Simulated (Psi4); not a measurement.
# GeSiH6O (SMILES [SiH3][O][GeH3]) at PBE/jun-cc-pVDZ

What is the vertical ionisation energy of GeSiH6O at PBE/jun-cc-pVDZ? 

Program for the calculation: Psi4 1.11.

### Step 1. The molecule

GeSiH6O: 9 atoms, total charge 0, spin state singlet. SMILES: `[SiH3][O][GeH3]`. The shape is that of a PBE0-D4/def2-TZVP optimisation.

Bond lengths: Si1–O2 1.633 Å, O2–Ge3 1.776 Å, Si1–H4 1.490 Å, Si1–H5 1.484 Å, Si1–H6 1.490 Å, Ge3–H7 1.532 Å, Ge3–H8 1.538 Å, Ge3–H9 1.538 Å. Some angles: Si1–O2–Ge3 134.7°, O2–Si1–H4 111.0°, O2–Si1–H5 108.2°, O2–Si1–H6 111.0°, O2–Ge3–H7 105.5°, O2–Ge3–H8 108.4°, O2–Ge3–H9 108.4°, H4–Si1–H5 109.4°, H4–Si1–H6 107.8°, H5–Si1–H6 109.4°.

### Step 2. A single-point energy at PBE/jun-cc-pVDZ

The input, job.in:

```
memory 1600 MB

molecule {
  0 1
  Si    -1.29748596     1.95227606    -1.74119365
  O      1.12004067     0.38153570    -0.64137305
  Ge     1.53030022    -1.98326757     1.70396605
  H     -3.20781010     0.21391700    -2.86199022
  H     -0.37000838     3.71293389    -3.71652437
  H     -2.56171273     3.42191607     0.30103337
  H      4.36677913    -2.56171273     1.73287886
  H     -0.03552685    -4.30952043     0.94183950
  H      0.62228681    -0.91538333     4.24942714
  units bohr
  symmetry c1
}

set globals {
  basis                jun-cc-pVDZ
  puream               true
  scf_type             pk
  dft_radial_points    99
  dft_spherical_points 590
}

energy("pbe")
```

Started as:

```
$ psi4 -i job.in -o job.out -n 1
```

job.out:

```text
[...]
  Running in c1 symmetry.
[...]
  Nuclear repulsion =  267.000615602578193
[...]
  Multiplicity = 1
[...]
  Nalpha       = 30
  Nbeta        = 30
[...]
    Number of basis functions: 101
[...]
   @RKS iter   1: -2443.88346597215241   -2.55787e+00   1.31316e-02 DIIS/ADIIS
[...]
   @RKS iter   9: -2444.75811568472091   -2.84795e-08   5.11145e-07 DIIS
[...]
    Orbital Energies [Eh]
    ---------------------
    Doubly Occupied:
       1A   -397.122209     2A    -65.447192     3A    -49.230450
       4A    -43.845224     5A    -43.844485     6A    -43.844472
       7A    -18.766212     8A     -6.017397     9A     -5.077380
      10A     -4.234360    11A     -4.230381    12A     -4.230377
      13A     -3.490794    14A     -3.487403    15A     -3.487399
      16A     -1.140097    17A     -1.133433    18A     -1.133409
      19A     -1.130488    20A     -1.130375    21A     -0.894076
      22A     -0.539955    23A     -0.467047    24A     -0.375327
      25A     -0.355096    26A     -0.352809    27A     -0.307934
      28A     -0.307450    29A     -0.266434    30A     -0.255044
[...]
  @RKS Final Energy: -2444.75811568472091
   => Energetics <=
    Nuclear Repulsion Energy =            267.0006156025781934
    One-Electron Energy =               -3933.8500597995298449
    Two-Electron Energy =                1332.2777609365439275
    DFT Exchange-Correlation Energy =    -110.1864324243134234
    Empirical Dispersion Energy =           0.0000000000000000
    VV10 Nonlocal Energy =                  0.0000000000000000
    Total Energy =                      -2444.7581156847209058
[...]
 Multipole Moments:
 ------------------------------------------------------------------------------------
     Multipole            Electronic (a.u.)      Nuclear  (a.u.)        Total (a.u.)
 ------------------------------------------------------------------------------------
 L = 1.  Multiply by 2.5417464519 to convert [e a0] to [Debye]
 Dipole X            :          6.6816348           -6.7048542           -0.0232194
 Dipole Y            :         -8.6180519            8.2723423           -0.3457095
 Dipole Z            :          7.4394795           -7.0784929            0.3609866
 Magnitude           :                                                    0.5003654
[...]
```

Wall time 21 s (1 thread of AMD EPYC 9R45 (Zen 5), shared host); peak memory 0.99 GiB.

### Step 3. The doublet cation, same level

The input, input.in:

```
memory 1600 MB

molecule geom {
  1 2
  Si    -1.29748596     1.95227606    -1.74119365
  O      1.12004067     0.38153570    -0.64137305
  Ge     1.53030022    -1.98326757     1.70396605
  H     -3.20781010     0.21391700    -2.86199022
  H     -0.37000838     3.71293389    -3.71652437
  H     -2.56171273     3.42191607     0.30103337
  H      4.36677913    -2.56171273     1.73287886
  H     -0.03552685    -4.30952043     0.94183950
  H      0.62228681    -0.91538333     4.24942714
  units au
  symmetry c1
}

set reference uks
set puream true
set scf_type pk
set dft_radial_points 99
set dft_spherical_points 590
set maxiter 100

energy("pbe/jun-cc-pVDZ")
print_variables()
```

Started as:

```
$ psi4 -i input.in -o input.out -n 1
```

input.out:

```text
[...]
  Running in c1 symmetry.
[...]
  Nuclear repulsion =  267.000615602578193
[...]
  Multiplicity = 2
[...]
  Nalpha       = 30
  Nbeta        = 29
[...]
    Number of basis functions: 101
[...]
   @UKS iter   1: -2443.62905275559297   -2.30346e+00   1.24192e-02 DIIS/ADIIS
[...]
   @UKS iter  14: -2444.39054100166413   -1.41613e-08   6.68419e-07 DIIS
[...]
   @S^2 Observed:                7.537627538E-01
[...]
    Orbital Energies [Eh]
    ---------------------
    Alpha Occupied:
       1A   -397.334654     2A    -65.671327     3A    -49.443460
       4A    -44.058532     5A    -44.057690     6A    -44.056819
       7A    -19.048507     8A     -6.230268     9A     -5.303819
      10A     -4.448495    11A     -4.443946    12A     -4.441151
      13A     -3.717678    14A     -3.714792    15A     -3.711943
      16A     -1.355558    17A     -1.348133    18A     -1.345495
      19A     -1.342358    20A     -1.342314    21A     -1.164131
      22A     -0.769966    23A     -0.691086    24A     -0.612584
      25A     -0.610809    26A     -0.583554    27A     -0.533536
      28A     -0.509521    29A     -0.504682    30A     -0.489719
    Alpha Virtual:
[...]
  @UKS Final Energy: -2444.39054100166413
   => Energetics <=
    Nuclear Repulsion Energy =            267.0006156025781934
    One-Electron Energy =               -3920.4926546267320191
    Two-Electron Energy =                1318.9666207190716705
    DFT Exchange-Correlation Energy =    -109.8651226965819205
    Empirical Dispersion Energy =           0.0000000000000000
    VV10 Nonlocal Energy =                  0.0000000000000000
    Total Energy =                      -2444.3905410016641326
  UHF NO Occupations:
  HONO-2 :   28  A 1.9995863
  HONO-1 :   29  A 1.9992809
[...]
 Multipole Moments:
 ------------------------------------------------------------------------------------
     Multipole            Electronic (a.u.)      Nuclear  (a.u.)        Total (a.u.)
 ------------------------------------------------------------------------------------
 L = 1.  Multiply by 2.5417464519 to convert [e a0] to [Debye]
 Dipole X            :          5.6606607           -6.7048542           -1.0441935
 Dipole Y            :         -7.8395637            8.2723423            0.4327787
 Dipole Z            :          6.8387359           -7.0784929           -0.2397570
 Magnitude           :                                                    1.1554743
[...]
```

It took 36 s on 1 thread of AMD EPYC 9R45 (Zen 5), shared host; peak memory 0.99 GiB.

### Step 4. Results

At PBE/jun-cc-pVDZ:

| quantity | value |
| --- | --- |
| singlet GeSiH6O: total energy | -2444.75812 Eh |
| singlet GeSiH6O: dipole moment | 1.27 D |
| singlet GeSiH6O: HOMO energy | -6.94 eV |
| singlet GeSiH6O: LUMO energy | -1.27 eV |
| singlet GeSiH6O: HOMO–LUMO gap | 5.67 eV |
| doublet cation: total energy | -2444.39054 Eh |
| doublet cation: HOMO energy (highest over α and β) | -13.11 eV |
| doublet cation: LUMO energy (lowest over α and β) | -13.01 eV |
| doublet cation: ⟨S²⟩ | 0.754 |
| vertical ionisation energy (to the doublet cation) | 10.002 eV |

The vertical ionisation energy comes to 10.00 eV (965 kJ/mol). −ε(HOMO) before ionisation, 6.94 eV, is 3.06 eV below this ionisation energy.
